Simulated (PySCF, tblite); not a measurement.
# C6H7FSe: geometry, infrared bands and NMR shifts

Aim: predict the infrared bands and NMR shifts of C6H7FSe (`F[C@@H]1C[Se][C@]12C=CC2`).

Programs: tblite 0.8.0 and PySCF 2.14.0, with density-fitted response routines of our own. Each step states its level of theory. These are calculated values for one molecule in the gas phase, unless marked as measured. Atoms count from 0, in the outputs and in this text.

## Step 1: The starting structure

15 atoms, charge 0, multiplicity 1; geometry from: force field or distance geometry start.

Bonds of the start (Å): F0–C1 1.38, C1–C2 1.51, C2–Se3 1.94, Se3–C4 1.93, C4–C5 1.47, C5–C6 1.32, C6–C7 1.49, C4–C1 1.48, C7–C4 1.47, C1–H8 1.13, C2–H9 1.10, C2–H10 1.11, C5–H11 1.08, C6–H12 1.10, C7–H13 1.13, C7–H14 1.11.

## Step 2: Geometry optimisation with GFN2-xTB

What the job is given:

```
{"job": {"kind": "relax", "xc": "GFN2-xTB", "basis": "xTB"}, "charge": 0, "multiplicity": 1}
F      1.141500     1.884600     0.710300
C      0.973000     0.523300     0.613400
C      1.991600    -0.135400    -0.284600
Se     0.925800     0.127700    -1.884800
C     -0.145400     0.132500    -0.273900
C     -1.350500     0.966300    -0.283900
C     -2.079300    -0.095400     0.014400
C     -0.941600    -1.055500     0.055900
H      0.994100     0.010700     1.621000
H      2.941500     0.413800    -0.300200
H      2.144400    -1.186900     0.019700
H     -1.623300     1.996300    -0.439600
H     -3.155300    -0.258200     0.199900
H     -1.047400    -1.764400    -0.818800
H     -0.773500    -1.551300     1.029400
```

On the command line:

```bash
> OMP_NUM_THREADS=1 python probes_run.py task.json out
```

One launch serves the whole session: the jobs run in the order shown.

The log of the run:

```text
step      E/eV     max force
  0    -659.14806    2.741
  1    -659.45317    1.737
  2    -659.57120    1.263
  3    -659.66499    0.910
  4    -659.72363    0.582
  5    -659.75535    0.355
  6    -659.76520    0.321
  7    -659.77388    0.244
  8    -659.77919    0.182
  9    -659.78347    0.125
 10    -659.78648    0.144
 11    -659.78890    0.139
 12    -659.79076    0.121
 13    -659.79230    0.116
 14    -659.79370    0.113
 15    -659.79492    0.113
 16    -659.79586    0.075
 17    -659.79655    0.082
 18    -659.79718    0.079
 19    -659.79793    0.075
 20    -659.79890    0.079
 21    -659.80017    0.131
 22    -659.80164    0.135
 23    -659.80316    0.113
 24    -659.80473    0.112
 25    -659.80648    0.136
 26    -659.80860    0.172
 27    -659.81086    0.140
 28    -659.81279    0.131
 29    -659.81451    0.121
 30    -659.81640    0.164
 31    -659.81818    0.154
 32    -659.81938    0.069
 33    -659.82014    0.063
 34    -659.82087    0.098
 35    -659.82197    0.154
 36    -659.82351    0.168
 37    -659.82525    0.160
 38    -659.82691    0.107
 39    -659.82856    0.100
 40    -659.82999    0.138
 41    -659.83144    0.111
 42    -659.83297    0.093
 43    -659.83449    0.110
 44    -659.83639    0.141
 45    -659.83885    0.173
 46    -659.84013    0.217
 47    -659.84295    0.154
 48    -659.84443    0.102
 49    -659.84660    0.152
 50    -659.84783    0.125
 51    -659.85085    0.166
 52    -659.85379    0.190
 53    -659.85496    0.298
 54    -659.85993    0.189
 55    -659.86441    0.141
 56    -659.86726    0.438
 57    -659.87382    0.115
 58    -659.87662    0.128
 59    -659.87495    0.460
 60    -659.88160    0.149
 61    -659.88353    0.124
 62    -659.88716    0.310
 63    -659.89017    0.178
 64    -659.89160    0.088
 65    -659.89370    0.097
 66    -659.89554    0.114
 67    -659.89731    0.122
 68    -659.89903    0.110
 69    -659.90117    0.111
 70    -659.90288    0.107
 71    -659.90453    0.104
 72    -659.90594    0.106
 73    -659.90714    0.097
 74    -659.90799    0.070
 75    -659.90856    0.053
 76    -659.90907    0.048
 77    -659.90940    0.026
 78    -659.90949    0.021
 79    -659.90953    0.020
 80    -659.90958    0.021
 81    -659.90964    0.020
 82    -659.90971    0.020
 83    -659.90975    0.023
 84    -659.90979    0.022
 85    -659.90982    0.017
 86    -659.90987    0.014
 87    -659.90991    0.017
 88    -659.90994    0.016
 89    -659.90997    0.014
 90    -659.91000    0.014
 91    -659.91003    0.015
 92    -659.91007    0.016
 93    -659.91011    0.014
 94    -659.91014    0.013
 95    -659.91016    0.012
 96    -659.91017    0.008
```

Along the way: (not every step is listed)

```csv
step,energy from step 0 (eV),largest force (eV/Å)
0,0.0000,2.7405
1,-0.3051,1.7373
2,-0.4231,1.2629
3,-0.5169,0.9103
4,-0.5756,0.5824
5,-0.6073,0.3548
6,-0.6171,0.3208
7,-0.6258,0.2441
8,-0.6311,0.1824
16,-0.6478,0.0751
24,-0.6567,0.1117
32,-0.6713,0.0693
40,-0.6819,0.1383
48,-0.6964,0.1015
56,-0.7192,0.4384
64,-0.7435,0.0884
72,-0.7579,0.1058
80,-0.7615,0.0213
88,-0.7619,0.0157
91,-0.7620,0.0149
92,-0.7620,0.0156
93,-0.7621,0.0137
94,-0.7621,0.0130
95,-0.7621,0.0116
96,-0.7621,0.0083
```

Close pairs (by a distance rule), those that changed most:

```csv
bond,before (Å),after (Å),change (Å)
Se3–C4,1.935,2.017,+0.082
C4–C7,1.468,1.545,+0.077
C1–C4,1.480,1.526,+0.046
C7–H13,1.131,1.090,-0.041
C2–Se3,1.941,1.979,+0.038
C1–H8,1.131,1.096,-0.034
C6–H12,1.104,1.074,-0.030
C4–C5,1.465,1.493,+0.027
```

The final coordinates are the input of the step that follows.

## Step 3: Vibrational analysis with GFN2-xTB

What the job is given:

```
{"job": {"kind": "ir", "xc": "GFN2-xTB", "basis": "xTB"}, "charge": 0, "multiplicity": 1}
F      0.926849     1.132733     1.541638
C      1.069634     0.072394     0.678877
C      2.140347     0.287330    -0.379970
Se     1.078536    -0.677815    -1.742441
C     -0.140289    -0.160109    -0.221640
C     -1.143495     0.919940    -0.457283
C     -2.169624     0.158106    -0.080927
C     -1.327309    -1.059160     0.189467
H      1.272439    -0.807374     1.300930
H      2.231383     1.336900    -0.656330
H      3.117265    -0.142084    -0.171547
H     -1.028427     1.934564    -0.788104
H     -3.225891     0.322002     0.022417
H     -1.499035    -1.903219    -0.478981
H     -1.306796    -1.406217     1.221982
```

The log of the run:

```text
mode    cm-1     km/mol
  1      79.9      5.10
  2     120.3      0.39
  3     193.1      0.42
  4     221.1      3.70
  5     302.5      2.61
  6     329.5      2.39
  7     360.6      6.10
  8     474.4      5.64
  9     576.4      0.85
 10     618.6     10.54
 11     733.6      2.85
 12     797.6     61.33
 13     827.2     18.97
 14     841.8     10.54
 15     895.0      0.16
 16     964.8     18.59
 17     980.2      5.27
 18    1011.2      5.86
 19    1022.7     17.73
 20    1047.8     43.90
 21    1070.5     28.95
 22    1091.2      8.72
 23    1106.2      6.78
 24    1141.7      3.82
 25    1193.3      5.39
 26    1214.1      0.69
 27    1255.7      2.54
 28    1272.0     11.84
 29    1293.8     12.13
 30    1422.2      8.42
 31    1439.5      3.33
 32    1636.4      0.59
 33    2921.5     27.83
 34    2979.5     17.17
 35    2992.0      1.50
 36    2993.8     32.30
 37    3005.1     16.22
 38    3127.0     19.08
 39    3147.4     30.24
```

The strongest bands and the atoms that carry them (share of the mass-weighted mode):

| cm⁻¹ | km/mol | atoms |
| --- | --- | --- |
| 798 | 61.3 | H12 65 % |
| 827 | 19.0 | H11 46 %, C5 23 % |
| 1048 | 43.9 | H13 22 %, H14 20 %, H11 16 %, C1 13 % |
| 1070 | 28.9 | C1 34 %, H9 18 %, C2 11 % |
| 2922 | 27.8 | H8 93 % |
| 2994 | 32.3 | H14 66 %, H13 15 %, H9 13 % |
| 3127 | 19.1 | H12 68 %, H11 24 % |
| 3147 | 30.2 | H11 67 %, H12 23 % |

## Step 4: Shielding tensors: PBE0/pcSseg-1

Same as in step 3 but for these lines:

```diff
@@ -1,2 +1,2 @@
-{"job": {"kind": "ir", "xc": "GFN2-xTB", "basis": "xTB"}, "charge": 0, "multiplicity": 1}
+{"job": {"kind": "nmr", "xc": "PBE0", "basis": "pcSseg-1"}, "charge": 0, "multiplicity": 1}
 F      0.926849     1.132733     1.541638
```

Level: GIAO PBE0/pcSseg-1 NMR shielding, non-relativistic, gas phase.

The log of the run:

```text
coarse grid: 61016 points
cycle   1  E = -2733.1602282778  dE =  2.488e-01  |g| = 8.208e-01  |ddm| = 3.815e+00
cycle   2  E = -2733.1292022089  dE =  3.103e-02  |g| = 7.977e-01  |ddm| = 9.656e-01
cycle   3  E = -2733.2127211461  dE = -8.352e-02  |g| = 2.031e-01  |ddm| = 7.269e-01
cycle   4  E = -2733.2193128444  dE = -6.592e-03  |g| = 3.933e-02  |ddm| = 1.847e-01
cycle   5  E = -2733.2195106573  dE = -1.978e-04  |g| = 1.459e-02  |ddm| = 4.036e-02
cycle   6  E = -2733.2195625490  dE = -5.189e-05  |g| = 3.855e-03  |ddm| = 1.711e-02
cycle   7  E = -2733.2195660153  dE = -3.466e-06  |g| = 1.334e-03  |ddm| = 5.010e-03
final grid: 129536 points
cycle   8  E = -2733.2196080772  dE =  4.065e-07  |g| = 1.934e-03  |ddm| = 3.584e-03
cycle   9  E = -2733.2196066550  dE =  1.422e-06  |g| = 3.063e-03  |ddm| = 4.635e-03
cycle  10  E = -2733.2196089509  dE = -2.296e-06  |g| = 3.750e-04  |ddm| = 2.959e-03
cycle  11  E = -2733.2196089845  dE = -3.355e-08  |g| = 3.038e-05  |ddm| = 3.256e-04
cycle  12  E = -2733.2196089846  dE = -1.060e-10  |g| = 6.037e-06  |ddm| = 2.149e-05
converged SCF energy = -2733.2196089846

GIAO shielding tensors (ppm)
atom      isotropic    diamagn.    paramagn.     s11        s22        s33       span
  0 F      326.346     472.542    -146.195    234.134    352.555    392.350    158.216
  1 C       95.486     237.643    -142.158     65.682     82.191    138.583     72.901
  2 C      154.951     250.294     -95.344    137.557    142.913    184.382     46.824
  3 Se    1597.201    2998.206   -1401.005    740.352   1638.670   2412.581   1672.229
  4 C      114.230     246.236    -132.006     90.274    104.887    147.530     57.256
  5 C       37.934     248.629    -210.694    -68.953     41.302    141.455    210.408
  6 C       41.396     256.775    -215.379    -73.466     43.074    154.580    228.046
  7 C      139.216     246.787    -107.572    121.082    137.386    159.180     38.097
  8 H       26.231      28.841      -2.610     23.404     27.046     28.243      4.839
  9 H       28.096      29.421      -1.325     23.754     26.142     34.392     10.638
 10 H       28.635      28.458       0.177     24.162     25.609     36.133     11.971
 11 H       25.014      31.587      -6.572     24.260     24.683     26.100      1.840
 12 H       25.240      31.121      -5.880     23.584     24.617     27.521      3.937
 13 H       28.851      29.396      -0.546     25.033     28.176     33.343      8.309
 14 H       28.835      29.490      -0.655     26.191     27.206     33.109      6.918
```

Wall time 1.8 min (1 thread of Intel Xeon at 2.50GHz, shared host); peak memory 0.88 GiB.

The references, computed at this level on geometries of the same kind, shield at (ppm): 1H TMS 31.72, 13C TMS 186.9, 19F CFCl3 170.9, 77Se Me2Se 1758. Their shielding less the atom's gives the shift. The references are single molecules in the gas phase, so shifts against H2O, NH3, PH3, H3PO4 or CFCl3 are not on the usual liquid scales and can be off by tens of ppm.

| atoms | environment | σ (ppm) | δ (ppm) |
| --- | --- | --- | --- |
| C5 | alkene CH | 37.9 | 149.0 |
| C6 | alkene CH | 41.4 | 145.5 |
| C1 | sp3 CH bonded to F | 95.5 | 91.4 |
| C4 | allylic fully substituted sp3 carbon bonded to Se | 114.2 | 72.7 |
| C7 | allylic sp3 CH2 | 139.2 | 47.7 |
| C2 | sp3 CH2 bonded to Se | 155.0 | 32.0 |
| H11 | hydrogen on an alkene CH | 25.01 | 6.70 |
| H12 | hydrogen on an alkene CH | 25.24 | 6.48 |
| H8 | hydrogen on an sp3 CH bonded to F | 26.23 | 5.49 |
| H9 | hydrogen on an sp3 CH2 bonded to Se | 28.10 | 3.62 |
| H10 | hydrogen on an sp3 CH2 bonded to Se | 28.63 | 3.08 |
| H14 | hydrogen on an allylic sp3 CH2 | 28.84 | 2.88 |
| H13 | hydrogen on an allylic sp3 CH2 | 28.85 | 2.87 |
| F0 | fluorine on an sp3 carbon | 326.3 | -155.4 |
| Se3 | selenium bonded to 2 C, in a 4-membered ring | 1597 | 161 |

Charges from the same density, by scheme (e):

| atoms | Mulliken | IAO | Hirshfeld | ESP fit |
| --- | --- | --- | --- | --- |
| F0 | -0.32 | -0.32 | -0.12 | -0.19 |
| C1 | 0.32 | 0.18 | 0.05 | 0.12 |
| C2 | -0.21 | -0.37 | -0.10 | -0.41 |
| Se3 | -0.05 | 0.06 | 0.01 | -0.11 |
| C4 | -0.54 | -0.06 | 0.00 | 0.23 |
| C5 | 0.09 | -0.15 | -0.06 | -0.50 |
| C6 | -0.15 | -0.13 | -0.04 | 0.28 |
| C7 | 0.01 | -0.27 | -0.08 | -0.51 |

Mayer bond orders: F0–C1 0.91, C1–C2 0.99, C2–Se3 1.01, Se3–C4 0.97, C4–C5 0.94, C5–C6 1.75, C6–C7 1.04, C4–C1 0.89, C7–C4 0.96.

Ring of atoms C1, C2, Se3, C4: NICS(0) -8.4, NICS(1) -2.6, NICS(1)zz 2.7 ppm (means of both faces; NICS(1) differs between them: -4.2 and -1.1).

Ring of atoms C4, C5, C6, C7: NICS(0) 1.1, NICS(1) -2.1, NICS(1)zz 2.1 ppm (means of both faces).

## Step 5: Outcome

```
                                 quantity                                         value
strongest single infrared mode (GFN2-xTB)                           798 cm⁻¹, 61 km/mol
             zero-point energy (GFN2-xTB)                                 69.6 kcal/mol
   13C shifts against TMS (PBE0/pcSseg-1)      149.0, 145.5, 91.4, 72.7, 47.7, 32.0 ppm
    1H shifts against TMS (PBE0/pcSseg-1)  6.70, 6.48, 5.49, 3.62, 3.08, 2.88, 2.87 ppm
 19F shifts against CFCl3 (PBE0/pcSseg-1)                                    -155.4 ppm
77Se shifts against Me2Se (PBE0/pcSseg-1)                                       161 ppm
```

**Reading.** The optimisation took 96 steps and gained 0.762 eV; among the close pairs (by a distance rule), Se3–C4 changed most, from 1.935 to 2.017 Å. All 39 modes are real, so the xTB geometry is a minimum. The strongest single mode, at 798 cm⁻¹, moves mainly H12. Unscaled tight-binding wavenumbers are off by several per cent, some by more. Its intensities can rank the bands wrongly. At PBE0/pcSseg-1: The widest tensor belongs to Se3: span 1672 ppm, with a paramagnetic part of -1401 ppm. Spin-orbit coupling is left out, which matters for shieldings and couplings at and beside the heavy atoms.
